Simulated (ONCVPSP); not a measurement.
# Silicon: generating and testing an ONCV potential

Task: generate the file, and judge it by its errors in other configurations, its logarithmic derivatives, its ghosts and its cutoff.

The numbers are computed with ONCVPSP 4.0.1.1 (patched build) (PBE, scalar-relativistic, spin-unpolarised reference atom).

## Step 1: Starting point

The settings as typed:

* element: silicon (Si, Z = 14)
* type: optimised norm-conserving Vanderbilt (ONCV)
* frozen core: [Ne]
* valence charge: 4
* reference configuration: 3s2 3p2
* partial waves: 3s: rc 1.70 bohr, ncon 4, nbas 9, qcut 2.6 1/bohr, 2 projectors, debl 1.2 Ha; 3p: rc 2.15 bohr, ncon 4, nbas 9, qcut 3.7 1/bohr, 1 projector; d scattering state at 0.26 Ha: rc 2.10 bohr, ncon 3, nbas 6, qcut 4.7 1/bohr, 2 projectors, debl 2 Ha
* local potential: polynomial inside 1.70 bohr (lpopt 3, dvloc0 1 Ha)
* core correction: Teter function fitted to the true core (icmod 2), fcfact 0.4

## Step 2: The generation run

Si.dat

```
# ATOM AND REFERENCE CONFIGURATION
# atsym  z   nc   nv     iexc    psfile
  Si 14.00    3    2        4      upf
#
#   n    l    f
    1    0    2.00
    2    0    2.00
    2    1    6.00
    3    0    2.00
    3    1    2.00
#
# PSEUDOPOTENTIAL AND OPTIMIZATION
# lmax
    2
#
#   l,   rc,      ep,       ncon, nbas, qcut
    0    1.70    0.00    4    9    2.60
    1    2.15    0.00    4    9    3.70
    2    2.10    0.26    3    6    4.70
#
# LOCAL POTENTIAL
# lloc, lpopt,  rc(5),   dvloc0
    4    3    1.70    1.00
#
# VANDERBILT-KLEINMAN-BYLANDER PROJECTORs
# l, nproj, debl
    0    2    1.20
    1    1    0.80
    2    2    2.00
#
# MODEL CORE CHARGE
# icmod, fcfact, rcfact
    2    0.40    0.95
#
# LOG DERIVATIVE ANALYSIS
# epsh1, epsh2, depsh
   -2.00    5.00    0.02
#
# OUTPUT GRID
# rlmax, drl
    6.00    0.01
#
# TEST CONFIGURATIONS
# ncnf
    4
# nvcnf
#   n    l    f
    2
    3    0    2.00
    3    1    1.00
#
    2
    3    0    2.00
    3    1    0.00
#
    2
    3    0    1.00
    3    1    0.00
#
    2
    3    0    0.00
    3    1    4.00
#
```

Run with:

```sh
$ oncvpsp.x < Si.dat > Si.out
```

The output, Si.out (without the consistency checks and plot data):

```text
ONCVPSP  (Optimized Norm-Conservinng Vanderbilt PSeudopotential)
scalar-relativistic version 4.0.1.1, modified

#   n    l    f        energy (Ha)
    1    0    2.00    -6.5631993E+01
    2    0    2.00    -5.1265474E+00
    2    1    6.00    -3.5117357E+00
    3    0    2.00    -3.9736459E-01
    3    1    2.00    -1.4998149E-01

Reference configufation results
  iterations    26
  all-electron total energy (Ha)   -2.89836820D+02

Begin loop to  construct optimized pseudo wave functions
and semi-local pseudopoentials for all angular momenta

   Wellstate for l =  0  n =  4
     eigenvalue =   0.8026
     asymptotic potential =   1.3026
     half-point radius =  3.4771

Calculating optimized projector #   1

 for l=   0

    Fraction of norm inside rc  0.318126
    Optimizing pswf for qcut=   2.60 a_B^-1,  ecut=   3.39 Ha
    Residual kinetic energy error=  1.93D-02 Ha

    Energy error per electron        Cutoff
         Ha          eV             Ha
         0.01000     0.27211        4.48
         0.00100     0.02721       45.08
         0.00010     0.00272       79.59
         0.00001     0.00027       96.73

Calculating optimized projector #   2

 for l=   0

    Fraction of norm inside rc  0.192882
    Optimizing pswf for qcut=   2.60 a_B^-1,  ecut=   3.39 Ha
    Residual kinetic energy error=  5.67D-02 Ha

    Energy error per electron        Cutoff
         Ha          eV             Ha
         0.01000     0.27211        5.74
         0.00100     0.02721       31.59
         0.00010     0.00272      100.75
         0.00001     0.00027      118.15

Calculating optimized projector #   1

 for l=   1

    Fraction of norm inside rc  0.339123
    Optimizing pswf for qcut=   3.70 a_B^-1,  ecut=   6.83 Ha
    Residual kinetic energy error=  5.01D-05 Ha

    Energy error per electron        Cutoff
         Ha          eV             Ha
         0.01000     0.27211        2.07
         0.00100     0.02721        3.08
         0.00010     0.00272        4.37
         0.00001     0.00027       31.03

   Wellstate for l =  2  n =  3
     eigenvalue =   0.2600
     asymptotic potential =   0.7600
     half-point radius =  4.3910

   Wellstate for l =  2  n =  5
     eigenvalue =   2.2600
     asymptotic potential =   2.7600
     half-point radius =  4.0894

Calculating optimized projector #   1

 for l=   2

    Fraction of norm inside rc  0.260886
    Optimizing pswf for qcut=   4.70 a_B^-1,  ecut=  11.05 Ha
    Residual kinetic energy error=  1.56D-04 Ha

    Energy error per electron        Cutoff
         Ha          eV             Ha
         0.01000     0.27211        5.80
         0.00100     0.02721        8.81
         0.00010     0.00272       12.30
         0.00001     0.00027       31.85

Calculating optimized projector #   2

 for l=   2

    Fraction of norm inside rc  0.185106
    Optimizing pswf for qcut=   4.70 a_B^-1,  ecut=  11.05 Ha
    Residual kinetic energy error=  1.23D-02 Ha

    Energy error per electron        Cutoff
         Ha          eV             Ha
         0.01000     0.27211       11.36
         0.00100     0.02721       24.93
         0.00010     0.00272       41.94
         0.00001     0.00027       69.45

Construct Vanderbilt / Kleinmman-Bylander projectors

B matrix Hermiticity error, ll=   0
   1   2    5.5744E-05

  Orthonormal projector coefficients  7.1876E+00  2.1627E+00

B matrix Hermiticity error, ll=   2
   1   2   -3.8954E-05

  Orthonormal projector coefficients -2.5947E+00 -6.8307E-01

Model core correction analysis
  based on d2Exc/dn_idn_j

d2excae - all-electron derivatives

   -3.640456D-02   -2.812840D-02
   -2.812867D-02   -2.725833D-02

d2excps - pseudofunction derivatives with no core correction

   -3.919011D-02   -2.931639D-02
   -2.931865D-02   -2.784429D-02

rms 2nd derivative error    1.653031E-03

amplitude prefactor, scale prefactor
   15.8537    1.1072

d2excps - pseudofunction derivatives with core correction

   -3.732847D-02   -2.878322D-02
   -2.878505D-02   -2.764565D-02

rms 2nd derivative error    6.825032E-04

Pseudoatom total energy   -3.770910

Diagnostic tests using Vanderbilt-Kleinman-Bylander pseudopotentials
  1 or more projectors used as specified by nproj input data

   l    rcore       rmatch      e in        delta e   norm test  slope test

   0   1.7053175   1.7570946  -0.3973646  -0.0000016   1.0000237   0.9999380
   0   1.7053175   1.7570946   0.8026354   0.0000030   1.0001204   1.0001204

   1   2.1534088   2.2187910  -0.1499815  -0.0000002   1.0000008   1.0000344

   2   2.1024931   2.1663293   0.2600000  -0.0000634   0.9999903   0.9999903
   2   2.1024931   2.1663293   2.2600000  -0.0000764   1.0001852   1.0001852

 Testing for bound ghosts
   n   l    E NL Schr. Eq   E Basis Diag.   E Cutoff

   1   0       -0.397366       -0.389341    119.24

   2   1       -0.149982       -0.142342     64.91

 Testing for highly-localized positive-energy ghosts
       l    <radius>/rc     E Basis Diag.   E Cutoff

Test configuration 0

   n   l     f        eae           eps        diff
   1   0  2.0000  -65.63199305
   2   0  2.0000   -5.12654738
   2   1  6.0000   -3.51173570
   3   0  2.0000   -0.39736459   -0.39736624   -1.65D-06
   3   1  2.0000   -0.14998149   -0.14998172   -2.31D-07

    Total energies and differences
      AE_ref= -2.89836820D+02  AE_tst= -2.89836820D+02  dif=  0.00D+00
      PS_ref= -3.77090989D+00  PS_tst= -3.77090989D+00  dif= -3.11D-15
      PSP excitation error=  3.11D-15

Test configuration 1

   n   l     f        eae           eps        diff
   1   0  2.0000  -65.98789348
   2   0  2.0000   -5.47570426
   2   1  6.0000   -3.86146401
   3   0  2.0000   -0.69950321   -0.69917636    3.27D-04
   3   1  1.0000   -0.42834919   -0.42817614    1.73D-04

    Total energies and differences
      AE_ref= -2.89836820D+02  AE_tst= -2.89552380D+02  dif=  2.84D-01
      PS_ref= -3.77090989D+00  PS_tst= -3.48651949D+00  dif=  2.84D-01
      PSP excitation error=  4.99D-05

Test configuration 2

   n   l     f        eae           eps        diff
   1   0  2.0000  -66.43699071
   2   0  2.0000   -5.90942986
   2   1  6.0000   -4.29635628
   3   0  2.0000   -1.04868596   -1.04757250    1.11D-03

    Total energies and differences
      AE_ref= -2.89836820D+02  AE_tst= -2.88964655D+02  dif=  8.72D-01
      PS_ref= -3.77090989D+00  PS_tst= -2.89917096D+00  dif=  8.72D-01
      PSP excitation error=  4.27D-04

Test configuration 3

   n   l     f        eae           eps        diff
   1   0  2.0000  -67.01663042
   2   0  2.0000   -6.46352154
   2   1  6.0000   -4.85157200
   3   0  1.0000   -1.45115744   -1.44722606    3.93D-03

    Total energies and differences
      AE_ref= -2.89836820D+02  AE_tst= -2.87716225D+02  dif=  2.12D+00
      PS_ref= -3.77090989D+00  PS_tst= -1.65295505D+00  dif=  2.12D+00
      PSP excitation error=  2.64D-03

Test configuration 4

   n   l     f        eae           eps        diff
   1   0  2.0000  -65.75312061
   2   0  2.0000   -5.24419510
   2   1  6.0000   -3.62854235
   3   1  4.0000   -0.19105068   -0.19078057    2.70D-04

    Total energies and differences
      AE_ref= -2.89836820D+02  AE_tst= -2.89330472D+02  dif=  5.06D-01
      PS_ref= -3.77090989D+00  PS_tst= -3.26424576D+00  dif=  5.07D-01
      PSP excitation error= -3.16D-04
```

Wall time 3.9 s (1 thread of Neoverse-N1, shared host).

Partial waves on a coarse radial grid (AE all-electron, PS pseudo):

| r (bohr) | 3p AE | 3p PS |
| --- | --- | --- |
| 0.108 | -0.1120 | 0.0045 |
| 0.215 | -0.2251 | 0.0177 |
| 0.322 | -0.2587 | 0.0394 |
| 0.430 | -0.2268 | 0.0692 |
| 0.538 | -0.1550 | 0.1058 |
| 0.645 | -0.0649 | 0.1473 |
| 0.752 | 0.0314 | 0.1930 |
| 0.860 | 0.1267 | 0.2421 |
| 0.968 | 0.2156 | 0.2929 |
| 1.075 | 0.2951 | 0.3433 |
| 1.182 | 0.3651 | 0.3921 |
| 1.290 | 0.4262 | 0.4384 |
| 1.398 | 0.4782 | 0.4807 |
| 1.505 | 0.5209 | 0.5185 |
| 1.612 | 0.5552 | 0.5514 |
| 1.720 | 0.5819 | 0.5790 |
| 1.828 | 0.6014 | 0.6000 |
| 1.935 | 0.6143 | 0.6139 |
| 2.042 | 0.6216 | 0.6216 |
| 2.150 | 0.6240 | 0.6240 |
| 2.258 | 0.6222 | 0.6222 |
| 2.365 | 0.6169 | 0.6169 |
| 2.472 | 0.6085 | 0.6085 |
| 2.580 | 0.5976 | 0.5976 |
| 2.688 | 0.5846 | 0.5846 |
| 2.795 | 0.5702 | 0.5702 |

Densities times 4π (e/bohr³); a dash where the program caps the true core:

| r (bohr) | pseudo valence | true core | model core |
| --- | --- | --- | --- |
| 0.108 | 0.2231 | – | 9.901 |
| 0.322 | 0.2982 | – | 8.401 |
| 0.538 | 0.3546 | – | 5.997 |
| 0.752 | 0.4444 | – | 3.582 |
| 0.968 | 0.5316 | 2.908 | 1.735 |
| 1.182 | 0.5994 | 0.7408 | 0.6661 |
| 1.398 | 0.6661 | 0.1887 | 0.186 |
| 1.612 | 0.6374 | 0.0496 | 0.0333 |
| 1.828 | 0.5412 | 0.01307 | 0.002249 |
| 2.042 | 0.4312 | 0.003536 | 3.072e-05 |
| 2.258 | 0.3288 | 0.000957 | 0.0002059 |
| 2.472 | 0.2451 | 0.0002649 | 5.006e-05 |
| 2.688 | 0.1792 | 7.324e-05 | 2.341e-07 |

## Step 3: Transferability, from the output's test configurations

Energies count from the reference configuration 3s2 3p2; the error is all-electron less pseudo.

| valence configuration | charge | ΔE all-electron (eV) | error AE − PS (meV) |
| --- | --- | --- | --- |
| 3s2 3p1 | +1 | 7.740 | +1.4 |
| 3s2 3p0 | +2 | 23.733 | +12 |
| 3s1 3p0 | +3 | 57.704 | +72 |
| 3s0 3p4 | 0 | 13.778 | -8.6 |

## Step 4: Does it scatter like the atom?

Taken from the files of the generation run. The phase is arctan(r·R′/R) of the radial function R, unwrapped, with energies in Ha. A pole is an energy at which the radial function vanishes at the test radius. The pseudo phase is shifted by a multiple of π to meet the all-electron one at the reference energy. Levels narrower than the energy grid can be missing from the poles. The last column is the largest difference on the grid between −0.5 and +0.5 Ha.

```tsv
channel	radius (bohr)	reference (Ha)	poles AE	poles PS	window around the reference with phases within 0.05 rad (Ha)	largest difference near zero (rad)
s	1.73	-0.40	2.07	2.06	below 3.7	0.000
p	2.18	-0.15	1.07	1.02, 4.99	below 1.7	0.004
d	2.13	0.26	1.57	1.57	the whole range	0.000
```

Phases (rad) along the scan:

| E (Ha) | p AE | p PS | d AE | d PS |
| --- | --- | --- | --- | --- |
| -1.98 | 1.222 | 1.219 | 1.271 | 1.272 |
| -1.62 | 1.155 | 1.151 | 1.232 | 1.233 |
| -1.26 | 1.040 | 1.035 | 1.177 | 1.177 |
| -0.90 | 0.805 | 0.800 | 1.089 | 1.089 |
| -0.54 | 0.209 | 0.204 | 0.930 | 0.930 |
| -0.18 | -0.741 | -0.741 | 0.576 | 0.576 |
| 0.18 | -1.214 | -1.216 | -0.237 | -0.237 |
| 0.54 | -1.414 | -1.420 | -0.990 | -0.990 |
| 0.90 | -1.528 | -1.539 | -1.312 | -1.312 |
| 1.26 | -1.613 | -1.634 | -1.474 | -1.474 |
| 1.62 | -1.694 | -1.737 | -1.584 | -1.584 |
| 1.98 | -1.794 | -1.901 | -1.686 | -1.686 |
| 2.34 | -1.966 | -2.345 | -1.818 | -1.818 |
| 2.70 | -2.407 | -3.680 | -2.087 | -2.085 |
| 3.06 | -3.563 | -4.298 | -2.992 | -2.965 |
| 3.42 | -4.213 | -4.483 | -4.076 | -4.050 |
| 3.78 | -4.426 | -4.572 | -4.389 | -4.372 |
| 4.14 | -4.526 | -4.627 | -4.515 | -4.500 |
| 4.50 | -4.587 | -4.668 | -4.586 | -4.571 |
| 4.86 | -4.629 | -4.701 | -4.633 | -4.617 |

## Step 5: Plane-wave cutoff and ghosts

From the same output: the cutoffs (Ha) at which the residual kinetic energy of the hardest occupied pseudo-wave falls to 1 and 0.1 mHa per electron are 45 Ha and 80 Ha.

The program's own ghost test: no bound ghost flagged; no localised positive-energy state flagged.

Cutoff (Ha) at which the first wave of each channel reaches a given error (Ha per electron):

| error | s | p | d |
| --- | --- | --- | --- |
| 1.0e-02 | 4.5 | 2.1 | 5.8 |
| 3.2e-03 | 13.3 | 2.5 | 7.4 |
| 1.0e-03 | 45.1 | 3.1 | 8.8 |
| 3.2e-04 | 72.6 | 3.7 | 10.2 |
| 1.0e-04 | 79.6 | 4.4 | 12.3 |
| 3.2e-05 | 85.4 | 9.0 | 26.3 |
| 1.0e-05 | 96.7 | 31.0 | 31.9 |

## Step 6: What came out

| quantity | value |
| --- | --- |
| cutoffs for 1 and 0.1 mHa per electron, occupied waves | 45 Ha and 80 Ha |
| bound ghosts | none found |
| GHOST(+) flags | none at low energy |
| largest test error (AE − PS) | +72 meV, for 3s1 3p0 |
| largest phase difference near zero energy, channels read | 0.004 rad |
| rms error of d²Exc/dn², without and with the model core | 1.65 and 0.68 mHa |

What this shows: The worst unpolarised test, 3s1 3p0, is off by 72 meV on 57.7 eV; by total energies transferability rates as fair. That test lies far up in energy; among those under 40 eV, nearer to bonding, the largest error is 12 meV. By its cutoff, 45 Ha for the looser tolerance, it is hard. At the looser tolerance the 3s wave is the slowest; 3p needs 3 Ha. The program's ghost test flags no bound state. Near zero energy the phases of the channels with partial waves agree within 0.004 rad. All of this concerns the isolated atom, not yet a solid.
